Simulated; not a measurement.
**Nb3Te: from a guess to a relaxed structure**

Aim: relax a trial structure of Nb3Te and see where it ends.

Computed with an electronic-structure code (DFT PBE, scalar-relativistic, plane waves, PAW, unless a step's input says otherwise).

### Step 1. The system as given

It takes space group P6mm (No. 183, hexagonal). Conventional cell: a = 4.763 Å, b = 4.763 Å, c = 4.719 Å, α = 90.00°, β = 90.00°, γ = 120.00°. Around Nb (site symmetry 3m) lie 6 Nb at 2.75 to 2.81 Å. Nb (site symmetry 6mm) is surrounded by 2 Te at 2.23 to 2.49 Å. Te (site symmetry 6mm) has 2 Nb at 2.23 to 2.49 Å as nearest neighbours.

Coordinates:

```
Nb Te
1.0
     4.76341    0.00000    0.00000
    -2.38171    4.12524    0.00000
     0.00000    0.00000    4.71926
Nb Te
3 1
Direct
  0.33333 0.66667 0.62807
  0.66667 0.33333 0.62807
  0.00000 0.00000 0.75521
  0.00000 0.00000 0.22791
```

The cell is invented: random cell by space group and Wyckoff sites (P6mm, No. 183). Its size is a rough estimate.

### Step 2. A first look at the guess

Input file input.yaml:

```yaml
crystal:
  lattice:
    - [4.76341225, 0.0, 0.0]
    - [-2.38170613, 4.12523602, 0.0]
    - [0.0, 0.0, 4.71925529]
  atoms:
    - { symbol: Nb, position: [0.33333333, 0.66666667, 0.62807323] }
    - { symbol: Nb, position: [0.66666667, 0.33333333, 0.62807323] }
    - { symbol: Nb, position: [0.0, 0.0, 0.75520635] }
    - { symbol: Te, position: [0.0, 0.0, 0.22790996] }
basis:
  ecutwfc: 420
kpoints:
  mp_grid: { grid: [6, 6, 4] }
hamiltonian:
  xc: pbe
scf:
  occupations: { method: gaussian, width: 0.1 }
  lower_state_search: "off"
output:
  forces: true
  stress: true
  eigenvalues: true
```

Started as:

```sh
$ dft run input.yaml --threads 1 --pin off --max-ram 2560MiB --backend cpu --events-out ev --progress --plain --runs-dir out
```

The log of the run, cut to the lines that bear on the results:

```text
[...]
SCF converged after 7 iterations
Free energy (F): -20631.203309 eV
[...]
E sigma→0 (E₀):  -20631.186783 eV
Entropy (-TS):   -0.033052 eV (-8.263 meV/atom)
Fermi energy:    13.832054 eV
[...]
--- Forces (eV/Å), atoms counted from 1 ---
  atom   1  Nb     0.00000000    -0.00000000    -0.32962284
  atom   2  Nb    -0.00000000     0.00000000    -0.32962284
  atom   3  Nb     0.00000000     0.00000000    -6.15632139
  atom   4  Te     0.00000000    -0.00000000     6.81547856
[...]
--- Stress (GPa, compression-positive) ---
       -0.965045       0.000000       0.000000
       -0.000000      -0.965045      -0.000000
        0.000000       0.000000      57.355767
  P = ⅓ Tr σ = 18.4752 GPa (184.752 kbar)
--- Band table (eV; the first three rows and the last of 21) ---
[...]
```

Wall time 2.1 s (1 thread of AMD EPYC 9R45 (Zen 5), shared host); peak memory 0.38 GiB.

From the probe: pressure 18.5 GPa, largest force 6.82 eV/Å, gap on this mesh none (metal). A cheap, loose relaxation comes first.

### Step 3. Coarse relaxation

input.yaml, as its differences from that of step 2:

```diff
@@ -23 +23,6 @@
   eigenvalues: true
+relax:
+  adjacent_minimum: "off"
+  f_tol: 0.04
+  max_steps: 70
+  cell: { stress_tol: 0.4 }
```

Started as:

```sh
$ dft run input.yaml --threads 1 --pin off --max-ram 2560MiB --backend cpu --events-out ev --progress --plain --runs-dir out
```

The log of the run:

```text
Warning: RAYON_NUM_THREADS=1 ignored (pool sized by the plan → 1); use --threads N
Engine: dft, x86_64-unknown-linux-gnu
Pseudopotentials: kind: paw
Pseudopotential: Nb, paw, valence charge 13, recommended cutoff 420 eV (normal), Nb.paw
Pseudopotential: Te, paw, valence charge 16, recommended cutoff 420 eV (normal), Te.paw
Functional definition: PBE
  parameter kappa = 0.804
  parameter beta = 0.06672455060314922
  exchange = pbe_x(kappa = kappa, mu = beta*pi^2/3)
  correlation = pbe_c(beta = beta)
Crystal: 4 atoms, lattice volume = 92.734 Å³
Basis set: ecut = 420 eV, 1797 PW (Γ), exchange–correlation on 64×64×64 points (8 copies of the dense FFT grid, shifted against one another)
Bands: 33, of which v1, the nominal top of the filled ones, is band 28 counted from 1 (27 counted from 0)
Symmetry: 12 space group operations
Space group: P6mm (ITA 183), of the structure as read, at distance tolerance 4.5e-5 Å
k-points: 21 of 144 (time reversal used)
Non-local potential: Nb, projectors of the file, l = 0: 3, l = 1: 2, l = 2: 2, l = 3: 1
Non-local potential: Te, projectors of the file, l = 0: 2, l = 1: 2, l = 2: 2, l = 3: 2
PAW form: soft (Blöchl's): semilocal exchange-correlation on the pseudo side does not see the compensation charge
PAW one-centre angular grid: Nb, 590 points (default); XC on 64 Gauss nodes
PAW one-centre angular grid: Te, 590 points (default); XC on 64 Gauss nodes
Initial density: superposition of atomic densities (neutral atoms: chi_scale 0, normalization atom), corrected by the library's trained network
Initial wavefunctions: pseudopotential atomic-orbital guess
Functional: x = pbe(κ = 0.804, μ = 0.2195149727645171), c = pbe(β = 0.06672455060314922)
SCF iter   1: F=—  HF=-20631.207955 eV  |F-HF|=—  |Δ(HF+E_count)|=         —  Δρ=5.52e-3  dr2=3.96e-2  ethr=1.77e-3  ⟨swp⟩=5.9  Hψ=2884  notcnv=0
preconditioner: auto → Kerker (q_TF=auto, 2.501 Å⁻¹)  [metal: Δε(μ)=0.019 eV  Ē_g=4.565 eV  σ=0.100 eV  W_gap=0.11  n_scr=20 (ndim 8)  ℏωp=17.7 eV  f_vac=0.000  D(μ)=6.44/eV (n_scr^D=70)]
SCF iter   2: F=—  HF=-20631.204314 eV  |F-HF|=—  |Δ(HF+E_count)|=   3.64e-3  Δρ=3.06e-3  dr2=1.35e-2  ethr=7.21e-5  ⟨swp⟩=1.2  Hψ=882  notcnv=0
SCF iter   3: F=—  HF=-20631.203224 eV  |F-HF|=—  |Δ(HF+E_count)|=   1.09e-3  Δρ=6.37e-4  dr2=8.35e-4  ethr=2.45e-5  ⟨swp⟩=2.0  Hψ=885  notcnv=0
SCF iter   4: F=—  HF=-20631.203255 eV  |F-HF|=—  |Δ(HF+E_count)|=   3.20e-5  Δρ=2.39e-4  dr2=1.36e-4  ethr=1.52e-6  ⟨swp⟩=2.0  Hψ=879  notcnv=0
SCF iter   5: F=—  HF=-20631.203266 eV  |F-HF|=—  |Δ(HF+E_count)|=   1.02e-5  Δρ=1.06e-4  dr2=1.84e-5  ethr=2.47e-7  ⟨swp⟩=2.0  Hψ=870  notcnv=0
SCF iter   6: F=—  HF=-20631.203308 eV  |F-HF|=—  |Δ(HF+E_count)|=   4.25e-5  Δρ=3.23e-5  dr2=1.40e-6  ethr=3.35e-8  ⟨swp⟩=2.0  Hψ=911  notcnv=0
SCF iter   7: F=-20631.203309 eV  HF=-20631.203309 eV  |F-HF|=1.30e-8  |Δ(HF+E_count)|=   6.20e-7  Δρ=7.80e-6  dr2=8.72e-8  ethr=1.82e-10  ⟨swp⟩=4.7  Hψ=2909  notcnv=0
SCF 1 converged in 7 iterations: F = -20631.203309 eV  dr2 = 8.72e-8
relax step   1: F+E_penalty+E_count = -20631.20330876 eV  Δ(F+E_penalty+E_count) = +0.000e0 eV  max|allowed force component| = 6.816e0 eV/Å  Δτ_max = 0.0000 Å  P = +18.475 GPa  Ω = 92.734 Å³  (7 SCF iters, dr2 threshold 1.00e-7 eV, accepted)
Crystal: 4 atoms, lattice volume = 97.067 Å³
Basis set: ecut = 420 eV, 1895 PW (Γ), exchange–correlation on 64×64×64 points (8 copies of the dense FFT grid, shifted against one another)
Initial density: handed on by an earlier stage of this run
Initial wavefunctions: those handed on with the density
iter 1 solved again at ethr=1.12e-3 eV; its pass at ethr=3.10e-3 eV (dr2=6.18e-1 eV) is discarded
SCF iter   1: F=—  HF=-20632.825304 eV  |F-HF|=—  |Δ(HF+E_count)|=         —  Δρ=1.55e-2  dr2=6.18e-1  ethr=1.12e-3  ⟨swp⟩=1.0  Hψ=3930  notcnv=0
preconditioner: auto → LDOS  [metal: Δε(μ)=0.031 eV  Ē_g=4.559 eV  σ=0.100 eV  W_gap=0.17  n_scr=20 (ndim 8)  ℏωp=17.3 eV  f_vac=0.026  D(μ)=5.80/eV (n_scr^D=58)  β→1.0]
SCF iter   2: F=—  HF=-20632.753782 eV  |F-HF|=—  |Δ(HF+E_count)|=   7.15e-2  Δρ=6.23e-3  dr2=4.78e-2  ethr=1.12e-3  ⟨swp⟩=2.2  Hψ=1075  notcnv=0
SCF iter   3: F=—  HF=-20632.746617 eV  |F-HF|=—  |Δ(HF+E_count)|=   7.16e-3  Δρ=2.31e-3  dr2=1.03e-2  ethr=8.70e-5  ⟨swp⟩=2.0  Hψ=1422  notcnv=0  defer=3
SCF iter   4: F=—  HF=-20632.744778 eV  |F-HF|=—  |Δ(HF+E_count)|=   1.84e-3  Δρ=7.92e-4  dr2=1.07e-3  ethr=1.87e-5  ⟨swp⟩=2.0  Hψ=1205  notcnv=0  defer=3
SCF iter   5: F=—  HF=-20632.744676 eV  |F-HF|=—  |Δ(HF+E_count)|=   1.02e-4  Δρ=2.08e-4  dr2=3.42e-5  ethr=1.95e-6  ⟨swp⟩=2.0  Hψ=1186  notcnv=0  defer=3
SCF iter   6: F=—  HF=-20632.744735 eV  |F-HF|=—  |Δ(HF+E_count)|=   5.81e-5  Δρ=6.12e-5  dr2=1.57e-6  ethr=6.21e-8  ⟨swp⟩=2.0  Hψ=910  notcnv=0  defer=3
SCF iter   7: F=-20632.744736 eV  HF=-20632.744736 eV  |F-HF|=9.63e-8  |Δ(HF+E_count)|=   1.82e-6  Δρ=1.97e-5  dr2=1.76e-7  ethr=7.27e-10  ⟨swp⟩=7.9  Hψ=3063  notcnv=0
the search or the solves at the SCF's close seem to have found levels that the self-consistency loop had missed (the run counts 1). By its estimate they hold under 1e-12 electrons; where the run keeps them, the occupations were computed again with them
SCF 2 converged in 7 iterations: F = -20632.744736 eV  dr2 = 1.76e-7
relax step   2: F+E_penalty+E_count = -20632.74473645 eV  Δ(F+E_penalty+E_count) = -1.541e0 eV  max|allowed force component| = 2.186e0 eV/Å  Δτ_max = 0.0947 Å  P = +9.200 GPa  Ω = 97.067 Å³  energy of the carried Pulay correction = -8.123e-4 eV  (7 SCF iters, dr2 threshold 4.00e-7 eV, accepted)
Crystal: 4 atoms, lattice volume = 97.416 Å³
SCF iter   1: F=—  HF=-20634.084217 eV  |F-HF|=—  |Δ(HF+E_count)|=         —  Δρ=3.30e-2  dr2=1.93e0  ethr=3.10e-3  ⟨swp⟩=8.2  Hψ=3364  notcnv=0
preconditioner: auto → LDOS  [metal: Δε(μ)=0.013 eV  Ē_g=4.751 eV  σ=0.100 eV  W_gap=0.08  n_scr=22 (ndim 8)  ℏωp=17.2 eV  f_vac=0.037  D(μ)=8.05/eV (n_scr^D=84)  β→1.0]
SCF iter   2: F=—  HF=-20633.898768 eV  |F-HF|=—  |Δ(HF+E_count)|=   1.85e-1  Δρ=1.52e-2  dr2=2.73e-1  ethr=3.10e-3  ⟨swp⟩=2.1  Hψ=1486  notcnv=0  defer=7
SCF iter   3: F=—  HF=-20633.866974 eV  |F-HF|=—  |Δ(HF+E_count)|=   3.18e-2  Δρ=8.50e-3  dr2=1.07e-1  ethr=4.97e-4  ⟨swp⟩=2.1  Hψ=1313  notcnv=0  defer=7
SCF iter   4: F=—  HF=-20633.845123 eV  |F-HF|=—  |Δ(HF+E_count)|=   2.19e-2  Δρ=3.39e-3  dr2=1.85e-2  ethr=1.94e-4  ⟨swp⟩=2.0  Hψ=1175  notcnv=0  defer=7
SCF iter   5: F=—  HF=-20633.842608 eV  |F-HF|=—  |Δ(HF+E_count)|=   2.52e-3  Δρ=8.24e-4  dr2=9.33e-4  ethr=3.35e-5  ⟨swp⟩=2.0  Hψ=1186  notcnv=0  defer=7
SCF iter   6: F=—  HF=-20633.842633 eV  |F-HF|=—  |Δ(HF+E_count)|=   2.45e-5  Δρ=2.43e-4  dr2=3.15e-5  ethr=1.70e-6  ⟨swp⟩=2.3  Hψ=1030  notcnv=0  defer=7
SCF iter   7: F=—  HF=-20633.842598 eV  |F-HF|=—  |Δ(HF+E_count)|=   3.42e-5  Δρ=1.03e-4  dr2=5.45e-6  ethr=5.73e-8  ⟨swp⟩=2.9  Hψ=1278  notcnv=0  defer=7
SCF iter   8: F=—  HF=-20633.842601 eV  |F-HF|=—  |Δ(HF+E_count)|=   3.14e-6  Δρ=3.49e-5  dr2=4.62e-7  ethr=9.90e-9  ⟨swp⟩=2.7  Hψ=1060  notcnv=0  defer=7
SCF iter   9: F=-20633.842602 eV  HF=-20633.842602 eV  |F-HF|=5.86e-9  |Δ(HF+E_count)|=   4.68e-7  Δρ=1.04e-5  dr2=5.57e-8  ethr=7.27e-10  ⟨swp⟩=7.4  Hψ=2860  notcnv=0
SCF 3 converged in 9 iterations: F = -20633.842602 eV  dr2 = 5.57e-8
relax step   3: F+E_penalty+E_count = -20633.84260190 eV  Δ(F+E_penalty+E_count) = -1.098e0 eV  max|allowed force component| = 1.365e0 eV/Å  Δτ_max = 0.1932 Å  P = +6.168 GPa  Ω = 97.416 Å³  energy of the carried Pulay correction = -8.761e-4 eV  (9 SCF iters, dr2 threshold 4.00e-7 eV, accepted)
[... from here on, the SCF cycles and remarks between the steps are left out ...]
relax step   4: F+E_penalty+E_count = -20634.25352476 eV  Δ(F+E_penalty+E_count) = -4.109e-1 eV  max|allowed force component| = 1.121e0 eV/Å  Δτ_max = 0.0528 Å  P = +6.233 GPa  Ω = 96.913 Å³  energy of the carried Pulay correction = -7.841e-4 eV  (7 SCF iters, dr2 threshold 4.00e-7 eV, accepted)
relax step   5: F+E_penalty+E_count = -20634.47582257 eV  Δ(F+E_penalty+E_count) = -2.223e-1 eV  max|allowed force component| = 1.721e-1 eV/Å  Δτ_max = 0.0574 Å  P = -1.359 GPa  Ω = 103.657 Å³  energy of the carried Pulay correction = -1.979e-3 eV  (7 SCF iters, dr2 threshold 4.00e-7 eV, accepted)
relax step   6: F+E_penalty+E_count = -20634.52485795 eV  Δ(F+E_penalty+E_count) = -4.904e-2 eV  max|allowed force component| = 2.497e-1 eV/Å  Δτ_max = 0.0040 Å  P = +0.163 GPa  Ω = 102.570 Å³  energy of the carried Pulay correction = -1.792e-3 eV  (6 SCF iters, dr2 threshold 4.00e-7 eV, accepted)
relax step   7: F+E_penalty+E_count = -20634.52530412 eV  Δ(F+E_penalty+E_count) = -4.462e-4 eV  max|allowed force component| = 1.522e-1 eV/Å  Δτ_max = 0.0217 Å  P = -0.357 GPa  Ω = 102.804 Å³  energy of the carried Pulay correction = -1.833e-3 eV  (6 SCF iters, dr2 threshold 4.00e-7 eV, accepted)
relax step   8: F+E_penalty+E_count = -20634.52782406 eV  Δ(F+E_penalty+E_count) = -2.520e-3 eV  max|allowed force component| = 4.488e-3 eV/Å  Δτ_max = 0.0078 Å  P = +0.020 GPa  Ω = 102.490 Å³  energy of the carried Pulay correction = -1.778e-3 eV  (5 SCF iters, dr2 threshold 4.00e-7 eV, accepted)
relax step   9: F+E_penalty+E_count = -20634.55758570 eV  Δ(F+E_penalty+E_count) = -2.976e-2 eV  max|allowed force component| = 6.140e-3 eV/Å  Δτ_max = 0.0000 Å  P = +0.505 GPa  Ω = 102.490 Å³  stress off target by 1.35e0 GPa  SCF on the basis re-selected at this cell (its energy is not comparable with the rows above)  (6 SCF iters)
relax step  10: F+E_penalty+E_count = -20634.56193512 eV  Δ(F+E_penalty+E_count) = -4.349e-3 eV  max|allowed force component| = 1.661e-2 eV/Å  Δτ_max = 0.0014 Å  P = +0.196 GPa  Ω = 102.988 Å³  energy of the carried Pulay correction = -7.705e-5 eV  (5 SCF iters, dr2 threshold 4.00e-7 eV, accepted)
relax step  11: F+E_penalty+E_count = -20634.56247183 eV  Δ(F+E_penalty+E_count) = -5.367e-4 eV  max|allowed force component| = 4.396e-3 eV/Å  Δτ_max = 0.0011 Å  P = -0.023 GPa  Ω = 103.308 Å³  energy of the carried Pulay correction = -1.270e-4 eV  (4 SCF iters, dr2 threshold 4.00e-7 eV, accepted)
iter 1 solved again at ethr=5.37e-8 eV; its pass at ethr=3.10e-3 eV (dr2=2.95e-5 eV) is discarded
SCF iter   1: F=—  HF=-20634.562542 eV  |F-HF|=—  |Δ(HF+E_count)|=         —  Δρ=5.80e-5  dr2=3.82e-7  ethr=5.37e-8  ⟨swp⟩=4.0  Hψ=4875  notcnv=0
preconditioner: auto → LDOS  [metal: Δε(μ)=0.036 eV  Ē_g=4.598 eV  σ=0.100 eV  W_gap=0.20  n_scr=22 (ndim 8)  ℏωp=16.7 eV  f_vac=0.062  D(μ)=3.57/eV (n_scr^D=22)  β→1.0]
SCF iter   2: F=—  HF=-20634.562585 eV  |F-HF|=—  |Δ(HF+E_count)|=   4.37e-5  Δρ=8.98e-6  dr2=1.28e-7  ethr=6.95e-10  ⟨swp⟩=2.0  Hψ=1266  notcnv=0
SCF iter   3: F=—  HF=-20634.562585 eV  |F-HF|=—  |Δ(HF+E_count)|=   5.12e-8  Δρ=4.12e-6  dr2=2.58e-8  ethr=2.33e-10  ⟨swp⟩=2.0  Hψ=1208  notcnv=0
SCF iter   4: F=—  HF=-20634.562585 eV  |F-HF|=—  |Δ(HF+E_count)|=   2.20e-8  Δρ=1.48e-6  dr2=2.62e-9  ethr=4.69e-11  ⟨swp⟩=2.0  Hψ=1208  notcnv=0
SCF iter   5: F=-20634.562585 eV  HF=-20634.562585 eV  |F-HF|=8.00e-11  |Δ(HF+E_count)|=   4.66e-9  Δρ=3.34e-7  dr2=1.07e-10  ethr=4.65e-12  ⟨swp⟩=5.0  Hψ=2333  notcnv=0
SCF 12 converged in 5 iterations: F = -20634.562585 eV  dr2 = 1.07e-10
relax step  12: F+E_penalty+E_count = -20634.56258529 eV  Δ(F+E_penalty+E_count) = -1.135e-4 eV  max|allowed force component| = 4.394e-3 eV/Å  Δτ_max = 0.0000 Å  P = -0.024 GPa  Ω = 103.308 Å³  stress off target by 3.24e-2 GPa  SCF on the basis re-selected at this cell (its energy is not comparable with the rows above)  (5 SCF iters)
basis re-selected at this cell: Δ(F+E_penalty+E_count) = -1.135e-4 eV, ΔP = -0.001 GPa vs the last step (what re-selecting the basis moved, of the pressure what is left beyond the Pulay correction that the steps carried, after the strain that the cell walked since its last selection, with what the two solves' SCF thresholds leave and, on support functions, any second-order correction that the steps lacked; it is no measure of the basis error at this ecutwfc). This SCF's stress stands 3.24e-2 GPa from its target on what of the cell is left free (relax.cell.stress_tol is 4.00e-1 GPa) and its largest allowed force component is 4.39e-3 eV/Å (relax.f_tol is 4.00e-2 eV/Å): within both
SCF converged after 5 iterations
Free energy (F): -20634.562585 eV
Harris-Foulkes:  -20634.562585 eV  (|F-HF|=8.00e-11)
Internal energy: -20634.544721 eV  (E = F + TS)
E sigma→0 (E₀):  -20634.553653 eV
Entropy (-TS):   -0.017865 eV (-4.466 meV/atom)
Fermi energy:    11.930564 eV
--- Per-component energies (eV) ---
  E_band       = -667.915702
  E_kinetic    = 1364.881043
  E_local      = -4865.017683  (includes V_loc(G=0)·N_el)
  E_nonlocal   = 54.251344
  E_hartree    = 2112.047422
  E_xc         = -648.777699
  E_vxc        = -740.259926  (∫ρ·V_xc dr)
  E_paw        = -13884.757575  (= ΣΔE_a)
  E_vpaw       = -705.865479  (= ΣTr[D̂ρ^β])
  E_aug_tail   = -0.000173  (compensation charges beyond the density's cutoff)
  E_ewald      = -4767.171400
  E_smearing   = -0.017865  (= −TS)
  E_closure    = 0.000000  (closes the sum)
  Σ components = -20634.562585   (vs F -20634.562585, Δ=0.00e0)
--- Forces (eV/Å), atoms counted from 1 ---
  atom   1  Nb    -0.00000000     0.00000000     0.00002954
  atom   2  Nb     0.00000000    -0.00000000     0.00002954
  atom   3  Nb     0.00000000    -0.00000000     0.00434204
  atom   4  Te    -0.00000000     0.00000000    -0.00439107
  max |Σ_I F_I| component: 1.00e-5 eV/Å
--- Stress (GPa, compression-positive) ---
       -0.032444       0.000000       0.000000
       -0.000000      -0.032444       0.000000
        0.000000      -0.000000      -0.008000
  P = ⅓ Tr σ = -0.0243 GPa (-0.243 kbar)
--- Band table (eV; the first three rows and the last of 21) ---
  k-point 0: bands = ["-43.0238", "-42.7988", "-42.4301", "-25.4282", "-25.4170", "-25.4170", "-25.4146", "-25.4146", "-19.4720", "-19.4720", "-19.2819", "-19.0612", "-19.0612", "-18.9314", "-18.5711", "-18.0870", "-18.0870", "-0.1772", "7.3332", "8.7217", "8.7217", "9.2264", "9.8445", "9.8445", "10.8342", "10.8495", "10.8495", "12.1574", "12.1574", "13.7084", "13.7084", "13.7998", "13.9880"]
  k-point 1: bands = ["-43.0238", "-42.7988", "-42.4301", "-25.4298", "-25.4170", "-25.4170", "-25.4146", "-25.4146", "-19.4720", "-19.4720", "-19.2785", "-19.0609", "-19.0609", "-18.9323", "-18.5711", "-18.0872", "-18.0872", "-0.0738", "6.6383", "8.5563", "8.5563", "9.5111", "9.8102", "9.8102", "10.9123", "11.2205", "11.2205", "12.1815", "12.1815", "13.7848", "13.7848", "14.0766", "14.2413"]
  k-point 2: bands = ["-43.0237", "-42.7988", "-42.4301", "-25.4315", "-25.4171", "-25.4171", "-25.4146", "-25.4146", "-19.4720", "-19.4720", "-19.2750", "-19.0605", "-19.0605", "-18.9332", "-18.5712", "-18.0875", "-18.0875", "0.0378", "6.0948", "8.4213", "8.4213", "9.7140", "9.7772", "9.7772", "10.9699", "11.6015", "11.6015", "12.2032", "12.2032", "13.8187", "13.8649", "13.8649", "14.1723"]
  k-point 20: bands = ["-42.9651", "-42.6479", "-42.6479", "-25.4310", "-25.4172", "-25.4172", "-25.4139", "-25.4139", "-19.7853", "-19.2284", "-19.2284", "-19.1171", "-18.7902", "-18.7902", "-18.5297", "-18.5297", "-17.9936", "0.3739", "6.7351", "7.6872", "7.6872", "9.2417", "9.9470", "9.9470", "11.0649", "11.1977", "11.1977", "12.0491", "12.0491", "13.5118", "13.5118", "14.1238", "14.1841"]
--- Relaxed structure (10 steps of the walk, 10 accepted, 2 SCFs on fresh bases) ---
  F+E_penalty+E_count = -20634.56258529 eV   max|allowed force component| = 4.394e-3 eV/Å   (the final SCF, on the basis selected at the relaxed cell)
  cell:  # Å, volume = 103.3079 Å³
    - [4.515321750122854, 2.7364021697739796e-9, 6.0804132378984335e-34]
    - [-2.2576608774312206, 3.9103833404986017, -1.8700305490697392e-34]
    - [1.338677253415853e-34, 4.166632951256843e-33, 5.8509393297812755]
  atoms:
    - { symbol: Nb, position: [0.3333333333333333, 0.6666666666666665, 0.5813812902144011] }
    - { symbol: Nb, position: [0.6666666666666667, 0.33333333333333337, 0.5813812902144011] }
    - { symbol: Nb, position: [2.866206724636375e-34, 6.963467564108239e-35, 0.7935235494200803] }
    - { symbol: Te, position: [4.51915642013977e-34, 1.1425436305729713e-34, 0.28297664015111745] }
```

Run time: 30 s. Hardware: 1 thread of AMD EPYC 9R45 (Zen 5), shared host; peak memory 0.42 GiB.

Step by step:

| step | E - E(step 1) (eV/cell) | largest force component (eV/Å) | pressure (GPa) | volume (Å³) |
| --- | --- | --- | --- | --- |
| 1 | 0.0000 | 6.8155 | 18.48 | 92.73 |
| 2 | -1.5414 | 2.1858 | 9.20 | 97.07 |
| 3 | -2.6393 | 1.3647 | 6.17 | 97.42 |
| 4 | -3.0502 | 1.1207 | 6.23 | 96.91 |
| 5 | -3.2725 | 0.1721 | -1.36 | 103.66 |
| 6 | -3.3215 | 0.2497 | 0.16 | 102.57 |
| 7 | -3.3220 | 0.1522 | -0.36 | 102.80 |
| 8 | -3.3245 | 0.0045 | 0.02 | 102.49 |
| 9 | -3.3543 | 0.0061 | 0.51 | 102.49 |
| 10 | -3.3586 | 0.0166 | 0.20 | 102.99 |
| 11 | -3.3592 | 0.0044 | -0.02 | 103.31 |
| 12 | -3.3593 | 0.0044 | -0.02 | 103.31 |

Step 1 is the start. Steps 9, 12 each repeat the geometry before them on a plane-wave basis chosen anew, so the energy can jump there without any move.

|  | before | after | change |
| --- | --- | --- | --- |
| a (Å) | 4.763 | 4.515 | -5.2 % |
| b (Å) | 4.763 | 4.515 | -5.2 % |
| c (Å) | 4.719 | 5.851 | +24.0 % |
| volume (Å³/atom) | 23.18 | 25.83 | +11.4 % |
| shortest distance (Å) | 2.231 | 2.607 | +16.9 % |
| space group (0.01 Å) | P6mm | P6mm | same |

The run keeps the 12 symmetry operations of the start, so it could not have lowered the symmetry.

### Step 4. Spin check on a coarse mesh

Input file input.yaml:

```yaml
crystal:
  lattice:
    - [4.5153217501, 0.0, 0.0]
    - [-2.2576608751, 3.9103833419, 0.0]
    - [0.0, 0.0, 5.8509393298]
  atoms:
    - { symbol: Nb, position: [0.3333333333, 0.6666666667, 0.5813812902], spin: 1.0 }
    - { symbol: Nb, position: [0.6666666667, 0.3333333333, 0.5813812902], spin: 1.0 }
    - { symbol: Nb, position: [0.0, 0.0, 0.7935235494], spin: 1.0 }
    - { symbol: Te, position: [0.0, 0.0, 0.2829766402] }
basis:
  ecutwfc: 420
kpoints:
  mp_grid: { grid: [6, 6, 4] }
hamiltonian:
  xc: pbe
scf:
  occupations: { method: gaussian, width: 0.1 }
  lower_state_search: "off"
output:
  forces: true
  stress: true
  eigenvalues: true
  populations: true
magnetization:
  spin_polarized: true
```

Started as:

```sh
$ dft run input.yaml --threads 1 --pin off --max-ram 2560MiB --backend cpu --events-out ev --progress --plain --runs-dir out
```

The log of the run, cut to the lines that bear on the results:

```text
[...]
SCF converged after 18 iterations
Magnetization: 0.0000 μB (27.5000 up, 27.5000 down)
Absolute magnetization: 0.0000 μB (∫|ρ↑−ρ↓|, with the PAW one-centre terms)
Spin contamination: 0.0000 ħ² per cell (⟨S²⟩ above its minimum at these occupations)
[...]
       -0.032455       0.000000      -0.000000
        0.000000      -0.032455      -0.000000
       -0.000000      -0.000000      -0.007994
  P = ⅓ Tr σ = -0.0243 GPa (-0.243 kbar)
--- Band table (eV; the first three rows and the last of 42) ---
[...]
--- Löwdin populations: 4 sites ---
  site symbol       q [e]    m [muB]
     0     Nb     13.0197    -0.0000
     1     Nb     13.0197    -0.0000
     2     Nb     12.7895     0.0000
     3     Te     15.9681     0.0000
  spilling = 0.003690 (of n_electrons = 55.000000)
```

Run time: 10 s. Hardware: 1 thread of AMD EPYC 9R45 (Zen 5), shared host; peak memory 0.44 GiB.

Per atom:

| atom | Löwdin electrons |
| --- | --- |
| Nb1 | 13.02 |
| Nb2 | 13.02 |
| Nb3 | 12.79 |
| Te4 | 15.97 |

The Löwdin counts miss 0.20 of the 55 electrons, which the atomic orbitals do not span, so they are no charges.

The same cell is solved with trial moments on Nb. The largest site moment that stays is 0.00 μB and the cell's total 0.00 μB. The workflow keeps spin only above 0.25 μB on a site, so the next run goes without spin.

(Continued in part 2 of 2.)
